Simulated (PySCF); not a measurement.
# GeH2I (SMILES [GeH2][I]): levels of theory compared

We compute a comparison of 5 runs (UBHLYP-D3(0)/LANL08, U-revPBE0-D3(op)/ANO-RCC-VDZP, UMP2/cc-pVTZ-DK) of GeH2I. 

The results are computed with PySCF 2.14.0.

3 further runs of the same task are left out: 2 for a known fault of the program, 1 set aside as unsound or not needed.

### 1 The system as given

GeH2I has 4 atoms, charge 0, and is taken as a doublet. As SMILES, `[GeH2][I]`. Geometry: relaxed at PBE0-D4/def2-TZVP.

Bond lengths: Ge1–I2 2.509 Å, Ge1–H3 1.546 Å, Ge1–H4 1.546 Å. Angles: I2–Ge1–H3 107.7°, I2–Ge1–H4 107.7°, H3–Ge1–H4 111.0°.

### 2 Energy and gradient at UBHLYP-D3(0)/LANL08 (core potential) (run 1)

Input file job.py:

```python
# [GeH2][I]
import pyscf.grad
from pyscf import gto, dft

molecule = gto.M(
    atom='''
Ge
I 1 2.508982
H 1 1.54638 2 107.71632
H 1 1.546329 3 110.99604 2 -117.69339
''',
    basis={'default': 'lanl08', 'H': '6-311g**'},
    spin=1,
    verbose=4,
    max_memory=1860,
    ecp={'Ge': 'lanl08', 'I': 'lanl08'},
    charge=0,
)

mf = dft.UKS(molecule, xc='bhandhlyp')
mf.disp = 'd3zero'
mf.kernel()
if not mf.converged:
    mf = mf.newton().run(mf.mo_coeff, mf.mo_occ)

energy = mf.e_tot
print('Final energy', energy)
grad = mf.Gradients().kernel()
```

Launch:

```bash
$ OMP_NUM_THREADS=1 python job.py
```

Standard output:

```text
PySCF version 2.14.0

[... 96 lines left out ...]
converged SCF energy = -16.2576412859819  <S^2> = 0.75215153  2S+1 = 2.0021504
Final energy -16.25764128598187
[... 1 line left out ...]
******** <class 'pyscf.grad.uks.Gradients'> for <class 'pyscf.dft.uks.UKS'> ********
unit = Eh/Bohr
grid_response = False
Calc dispersion correction with DFTD3.
Parameters: xc=bhandhlyp, version=d3zero, atm=False
--------------- UKS gradients ---------------
         x                y                z
0 Ge     0.0229188643    -0.0047676375    -0.0027777622
1 I    -0.0199546869     0.0001182656     0.0000679008
2 H    -0.0014856732    -0.0003557084     0.0059852804
3 H    -0.0014796324     0.0050049840    -0.0032748452
----------------------------------------------
```

It took 5.4 s on 1 thread of Intel Xeon Platinum 8488C (Sapphire Rapids), shared host; peak memory 0.4 GiB.

### 3 Energy and forces at UBHLYP-D3(0)/LANL08 (density fitting with def2-universal-jkfit, core potential) (run 2)

Input file job.py:

```python
from pyscf import gto, dft

mol = gto.M(
    atom='''
Ge
I 1 2.508982
H 1 1.54638 2 107.71632
H 1 1.546329 3 110.99604 2 -117.69339
''',
    spin=1,
    ecp={'Ge': 'lanl08', 'I': 'lanl08'},
    max_memory=1860,
    basis={'default': 'lanl08', 'H': '6-311g**'},
    verbose=4,
)

calc0 = dft.UKS(mol, xc='bhandhlyp')
calc0 = calc0.density_fit(auxbasis='def2-universal-jkfit')
calc0.disp = 'd3zero'
calc0.kernel()
if not calc0.converged:
    calc0 = calc0.newton().run(calc0.mo_coeff, calc0.mo_occ)

e_final = calc0.e_tot
print('Final energy', e_final)
grad = calc0.nuc_grad_method().kernel()
```

Launch:

```bash
$ OMP_NUM_THREADS=1 python job.py
```

Standard output:

```text
PySCF version 2.14.0

[... 97 lines left out ...]
converged SCF energy = -16.2576607434228  <S^2> = 0.75215128  2S+1 = 2.0021501
Final energy -16.25766074342281
[... 1 line left out ...]
******** <class 'pyscf.df.grad.uks.Gradients'> for <class 'pyscf.df.df_jk.DFUKS'> ********
unit = Eh/Bohr
grid_response = False
Calc dispersion correction with DFTD3.
Parameters: xc=bhandhlyp, version=d3zero, atm=False
--------------- DFUKS gradients ---------------
         x                y                z
0 Ge     0.0229006792    -0.0047353630    -0.0027590444
1 I    -0.0199600171     0.0001182127     0.0000678697
2 H    -0.0014739140    -0.0003576826     0.0059515493
3 H    -0.0014678760     0.0049747364    -0.0032598011
----------------------------------------------
```

Run time: 4.2 s. Hardware: 1 thread of Intel Xeon Platinum 8488C (Sapphire Rapids), shared host; peak memory 0.4 GiB.

Runs 3 to 4 aren't shown in full; the table further down has their settings and results.

### 4 The energy at UMP2/cc-pVTZ-DK (sfX2C, Cartesian functions) (run 5)

Input file geometry.xyz:

```xyz
4
GeH2I
Ge    -0.030800    -0.331300    -0.438800
I      1.489500    -0.164100     1.550100
H     -1.466600    -0.566900     0.084900
H      0.063500     1.001900    -1.216500
```

Input file input.py:

```python
from pyscf import gto, scf, mp

system = gto.M(
    atom='geometry.xyz',
    max_memory=1860,
    spin=1,
    symmetry=True,
    verbose=4,
    basis='cc-pvtz-dk',
    charge=0,
    cart=True,
)

hf = scf.UHF(system)
hf = hf.x2c()
hf.max_cycle = 100
hf.kernel()
if not hf.converged:
    hf = hf.newton().run(hf.mo_coeff, hf.mo_occ)

pt = mp.MP2(hf, frozen=27).run()
etot = pt.e_tot
print(f'total energy: {etot:.8f} hartree')
```

Launch:

```bash
$ OMP_NUM_THREADS=1 python input.py
```

Standard output:

```text
PySCF version 2.14.0

[... 103 lines left out ...]
converged SCF energy = -9210.96722431539  <S^2> = 0.75743271  2S+1 = 2.007419
[... 1 line left out ...]
******** <class 'pyscf.mp.ump2.UMP2'> ********
nocc = (np.int64(17), np.int64(16)), nmo = (111, 111)
frozen orbitals 27
E(UMP2) = -9211.36466438256  E_corr = -0.397440067172021
E(SCS-UMP2) = -9211.34406298921  E_corr = -0.376838673820265
E_corr(same-spin) = -0.115487777060955
E_corr(oppo-spin) = -0.281952290111067
total energy: -9211.36466438 hartree
```

Wall time 24 s (1 thread of Intel Xeon Platinum 8488C (Sapphire Rapids), shared host); peak memory 0.63 GiB.

### 5 Overview of the runs

| run | level | integral approximation | task | energy (Eh) | dipole moment (D) of the reference | HOMO energy (eV) | LUMO energy (eV) | wall time |
| --- | --- | --- | --- | --- | --- | --- | --- | --- |
| 1 | UBHLYP-D3(0)/LANL08 (core potential) | none | gradient | -16.257641 | 2.19 | -7.46 | -2.67 | 5.4 s |
| 2 | UBHLYP-D3(0)/LANL08 (density fitting with def2-universal-jkfit, core potential) | def2-universal-jkfit | gradient | -16.257661 | 2.19 | -7.46 | -2.67 | 4.2 s |
| 3 | U-revPBE0-D3(op)/ANO-RCC-VDZP (sfX2C) | none | properties | -9215.350176 | 1.60 | -6.51 | -3.44 | 34 s |
| 4 | UMP2/cc-pVTZ-DK (sfX2C) | none | energy | -9211.357731 | 1.75 | -9.06 | 0.19 | 21 s |
| 5 | UMP2/cc-pVTZ-DK (sfX2C, Cartesian functions) | none | energy | -9211.364664 | 1.75 | -9.06 | 0.18 | 24 s |

### 6 Outcome

```
                                                         quantity           value
                                              run 5: total energy  -9211.36466 Eh
                      run 5: dipole moment (Hartree–Fock density)          1.75 D
run 5: HOMO energy (Hartree–Fock orbitals) (highest over α and β)        -9.06 eV
 run 5: LUMO energy (Hartree–Fock orbitals) (lowest over α and β)         0.18 eV
              run 5: correlation energy (27 core orbitals frozen)      -397.4 mEh
                         run 5: ⟨S²⟩ of the reference determinant           0.757
```

In words: Over runs 1, 2, 3 the dipole moment (its size) runs from 1.60 D (U-revPBE0-D3(op)/ANO-RCC-VDZP) to 2.19 D (UBHLYP-D3(0)/LANL08). The two ends differ in method and basis and Hamiltonian and core potential. Totals of different functionals can't be ranked against each other. Some runs of one species differ in core potentials or relativity; totals across that change don't compare. All runs together took 89 s, the longest 34 s.
